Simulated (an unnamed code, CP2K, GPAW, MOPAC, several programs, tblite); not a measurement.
**What each method gives for Al2BiAs (ordering on zincblende)**

Al2BiAs, ordered on the zincblende lattice (I-42d) with 8 atoms a cell, relaxed with r2SCAN in the unnamed code, was computed with several methods. It is tetragonal, I-42d (No. 122); conventional cell a = 6.023 Å, c = 11.954 Å, 27.11 Å³ an atom. As is surrounded by 4 Al at 2.49 Å; Al is surrounded by 2 As at 2.49 Å and 2 Bi at 2.73 Å; Bi is surrounded by 4 Al at 2.73 Å. No spin polarisation and no zero-point or thermal motion; the cell was built from a prototype and may be hypothetical.

```cif
data_structure
_symmetry_space_group_name_H-M 'I-42d'
_symmetry_Int_Tables_number 122
_cell_length_a 6.0233
_cell_length_b 6.0233
_cell_length_c 11.9537
_cell_angle_alpha 90.000
_cell_angle_beta 90.000
_cell_angle_gamma 90.000
_cell_volume 433.69
loop_
_atom_site_label
_atom_site_type_symbol
_atom_site_symmetry_multiplicity
_atom_site_Wyckoff_symbol
_atom_site_fract_x
_atom_site_fract_y
_atom_site_fract_z
_atom_site_occupancy
As1 As 4 a 0.00000 0.50000 0.25000 1
Al1 Al 8 d 0.28510 0.75000 0.62500 1
Bi1 Bi 4 b 0.50000 0.00000 0.25000 1
```

Gaps and times are for a single point on this cell; volume and bulk modulus come from each method's own relaxation or energy curve at fixed shape, which is too stiff where a cell has free coordinates or axes. Times are rough, from shared hosts (Arm Neoverse V1), and each method has its own mesh and cell size. A dagger marks a closed or tiny gap in a crystal that DFT finds insulating: a failure of the method or a wrong SCF state. A double dagger marks a value from a curve with shape and coordinates held. PM7 (MOPAC): levels, charges or heat of formation failed a check of plausibility, so no values are given. PM7 (MOPAC), GFN1-xTB (tblite), GFN2-xTB (tblite) treat a cluster of cells at its zone centre, which samples few k points: where these miss a band edge, the gap comes out too large for that reason alone. Gaps from k meshes are read at a limited set of points (mesh, symmetry points, PBE's band edges), so each method's own least gap may be somewhat smaller. xTB and the PM methods were fitted mostly to molecules, and can miss a solid's gap by electronvolts. Minimal bases can be far off for gaps. GLLB-SC's gap includes the derivative discontinuity. d marks a direct gap, i an indirect one (no mark: not told apart), a dash a value that wasn't computed or didn't pass its checks.

| method | kind | gap (eV) | own volume (Å³/atom) | bulk modulus (GPa) | atoms computed | processor time |
| --- | --- | --- | --- | --- | --- | --- |
| light PBE (260 eV and a coarse mesh) | light plane-wave | 0.58 d | – | – | 8 | 4.7 s |
| GFN1-xTB (tblite) | tight binding | 0.27† | 28.83‡ | 44‡ | 64 | – |
| GFN2-xTB (tblite) | tight binding | 1.12 | 27.81‡ | 54‡ | 64 | – |
| PBE/SZV (CP2K) | small basis | 0.87 d | 28.73‡ | 53‡ | 8 | – |
| PBE | semilocal | 0.64 d | 27.89 | 51‡ | 8 | 36 s |
| PBE/DZVP (CP2K) | small basis | 0.73 d | 28.03‡ | 51‡ | 8 | – |
| r2SCAN | semilocal | 1.15 d | 27.11 | 58‡ | 8 | 75 s |
| PM7 (MOPAC) | semi-empirical | – | – | – | 64 | – |
| GLLB-SC (GPAW) | model potential | 1.54 | – | – | 8 | – |

Against r2SCAN (1.15 eV) and with closed or daggered gaps left aside, the nearest gap at the points sampled is that of GFN2-xTB (tblite) (-0.03 eV) and the farthest that of light PBE (260 eV and a coarse mesh) (-0.57 eV). r2SCAN is only a yardstick of convenience: semilocal gaps usually lie below measured ones, which GLLB-SC and hybrids aim to mend.

Volumes against r2SCAN's: PBE +2.9 %.

Spin-orbit coupling is left out; in compounds of Pb, Bi, Tl or Hg it can lower a gap by up to about 1 eV, split its edges or invert the bands.
